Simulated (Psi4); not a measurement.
**AgF (SMILES [F][Ag]) at OMP2/def2-TZVP (core potential, density fitting for correlation)**

Aim: the vertical singlet–triplet gap of AgF at OMP2/def2-TZVP (core potential, density fitting for correlation), from 2 runs. 

The results are computed with Psi4 1.11.

1 further run of the same task is left out (set aside as unsound or not needed).

**1. Starting point**

AgF: 2 atoms, total charge 0, spin state singlet. As SMILES, `[F][Ag]`. The shape is that of a PBE0-D4/def2-TZVP optimisation.

Bond lengths: F1–Ag2 1.986 Å.

**2. The energy at OMP2/def2-TZVP (core potential, density fitting for correlation)**

Input file input.in:

```
memory 1600 MB

molecule m {
  0 1
  F
  Ag 1 R2

  R2 = 1.986333
  symmetry c1
}

set reference rhf
set puream true
set e_convergence 1e-09
set d_convergence 1e-08
set scf_type pk
set num_frozen_docc 1

energy("omp2/def2-TZVP")
```

The run is started by

```console
$ psi4 -i input.in -o input.out -n 1
```

input.out:

```text
[...]
    !!!  WARNING: ECP capability is in beta. Please check occupations closely.  !!!
[...]
  Running in c1 symmetry.
[...]
  Nuclear repulsion =   45.555958152318873
[...]
  Multiplicity = 1
[...]
  Nalpha       = 14
  Nbeta        = 14
[...]
    Number of basis functions: 71
[...]
   @RHF iter   1:  -245.47640419762223   -6.93301e-01   7.54374e-03 DIIS/ADIIS
[...]
   @RHF iter  12:  -245.58815904174421   -1.85310e-11   7.87713e-09 DIIS
[...]
    Orbital Energies [Eh]
    ---------------------
    Doubly Occupied:
       1A    -26.111490     2A     -4.364614     3A     -2.820554
       4A     -2.820554     5A     -2.819256     6A     -1.373754
       7A     -0.579334     8A     -0.560258     9A     -0.560258
      10A     -0.546956    11A     -0.546956    12A     -0.455799
      13A     -0.455799    14A     -0.429372
[...]
  @RHF Final Energy:  -245.58815904174421
   => Energetics <=
    Nuclear Repulsion Energy =             45.5559581523188726
    One-Electron Energy =                -493.3983279570786067
    Two-Electron Energy =                 202.2542107630155499
    Total Energy =                       -245.5881590417442055
[...]
 Multipole Moments:
 ------------------------------------------------------------------------------------
     Multipole            Electronic (a.u.)      Nuclear  (a.u.)        Total (a.u.)
 ------------------------------------------------------------------------------------
 L = 1.  Multiply by 2.5417464519 to convert [e a0] to [Debye]
 Dipole X            :          0.0000000            0.0000000            0.0000000
 Dipole Y            :          0.0000000            0.0000000            0.0000000
 Dipole Z            :         20.7197740          -17.9231728            2.7966012
 Magnitude           :                                                    2.7966012
[...]
	Warning: cc_lambda option is changed to TRUE
	For this residual convergence, default PCG convergence is:     1.00e-07
[...]
	DF-MP2 Total Energy (a.u.)         :  -246.31467878745570
[...]
	DF-MP2 Total Energy (a.u.)         :  -246.32560150347061
[...]
	DF-OMP2 Total Energy (a.u.)        :  -246.32560150347675
[...]
```

Wall time 6.6 s (1 thread of Intel Xeon Platinum 8559C (Emerald Rapids), shared host); peak memory 0.26 GiB.

**3. The triplet at the same level**

Input file agf.inp:

```
memory 1.6 GB

molecule {
  0 3
  F      0.860000    -0.334300     0.425600
  Ag    -0.830500     0.274100    -0.421500
  symmetry c1
  no_reorient
  no_com
}

set {
  basis           def2-TZVP
  reference       uhf
  puream          true
  e_convergence   1e-09
  d_convergence   1e-08
  scf_type        pk
  num_frozen_docc 1
  maxiter         200
}

result, w = energy('omp2', return_wfn=True)
print_variables()
```

The run is started by

```console
$ psi4 -i agf.inp -o agf.out -n 1
```

agf.out:

```text
[...]
    !!!  WARNING: ECP capability is in beta. Please check occupations closely.  !!!
[...]
  Running in c1 symmetry.
[...]
  Nuclear repulsion =   45.555955651914481
[...]
  Multiplicity = 3
[...]
  Nalpha       = 15
  Nbeta        = 13
[...]
    Number of basis functions: 71
[...]
   @UHF iter   1:  -245.36579540594516   -5.70561e-01   7.53554e-03 ADIIS/DIIS
[...]
   @UHF iter  25:  -245.48900437449760   -1.27898e-11   6.48909e-09 DIIS
[...]
   @S^2 Observed:                2.011629130E+00
[...]
    Orbital Energies [Eh]
    ---------------------
    Alpha Occupied:
       1A    -26.211053     2A     -4.552804     3A     -3.038305
       4A     -2.981915     5A     -2.981915     6A     -1.483157
       7A     -0.763173     8A     -0.704793     9A     -0.704793
      10A     -0.683993    11A     -0.683993    12A     -0.581007
      13A     -0.555687    14A     -0.555687    15A     -0.303895
    Alpha Virtual:
      16A      0.035262    17A      0.035262    18A      0.092318
      19A      0.144388    20A      0.257125    21A      0.257125
      22A      0.335783    23A      0.480513    24A      0.480513
      25A      0.526838    26A      0.526838    27A      0.565118
[...]
  @UHF Final Energy:  -245.48900437449760
   => Energetics <=
    Nuclear Repulsion Energy =             45.5559556519144806
    One-Electron Energy =                -490.1745440263665614
    Two-Electron Energy =                 199.1295839999544910
    Total Energy =                       -245.4890043744975969
  UHF NO Occupations:
  HONO-2 :   13  A 1.9956294
  HONO-1 :   14  A 1.0000000
[...]
 Multipole Moments:
 ------------------------------------------------------------------------------------
     Multipole            Electronic (a.u.)      Nuclear  (a.u.)        Total (a.u.)
 ------------------------------------------------------------------------------------
 L = 1.  Multiply by 2.5417464519 to convert [e a0] to [Debye]
 Dipole X            :         14.1655466          -15.1924532           -1.0269066
 Dipole Y            :         -3.7863086            4.1558857            0.3695771
 Dipole Z            :          7.3808874           -7.8954647           -0.5145773
 Magnitude           :                                                    1.2066127
[...]
	Warning: cc_lambda option is changed to TRUE
	For this residual convergence, default PCG convergence is:     1.00e-07
[...]
	DF-SCS-MP2 Total Energy (a.u.)     :  -246.14172127369901
	DF-SOS-MP2 Total Energy (a.u.)     :  -246.11499570603266
[...]
	DF-SCS-OMP2 Total Energy (a.u.)    :  -246.15595513840196
	DF-SOS-OMP2 Total Energy (a.u.)    :  -246.07646738571955
	DF-SCS(N)-OMP2 Total Energy (a.u.) :  -245.89152481162071
[...]
	DF-OMP2 Total Energy (a.u.)        :  -246.21415765942922
[...]
```

It took 22 s on 1 thread of Intel Xeon Platinum 8559C (Emerald Rapids), shared host; peak memory 0.27 GiB.

**4. Outcome**

Level: OMP2/def2-TZVP (core potential, density fitting for correlation), 1 core orbital frozen.

```
                                                           quantity          value
                                              singlet: total energy  -246.32560 Eh
                       singlet: HOMO energy (Hartree–Fock orbitals)      -11.68 eV
                       singlet: LUMO energy (Hartree–Fock orbitals)       -0.47 eV
                     singlet: HOMO–LUMO gap (Hartree–Fock orbitals)       11.21 eV
                singlet: correlation energy (1 core orbital frozen)     -737.4 mEh
                                              triplet: total energy  -246.21416 Eh
triplet: HOMO energy (Hartree–Fock orbitals) (highest over α and β)       -8.27 eV
 triplet: LUMO energy (Hartree–Fock orbitals) (lowest over α and β)       -1.17 eV
                triplet: correlation energy (1 core orbital frozen)     -725.2 mEh
                         triplet: ⟨S²⟩ of the reference determinant          2.012
                   vertical energy of the triplet above the singlet       3.033 eV
```

**Reading.** At this shape the triplet lies 3.03 eV (70 kcal/mol) above the singlet.
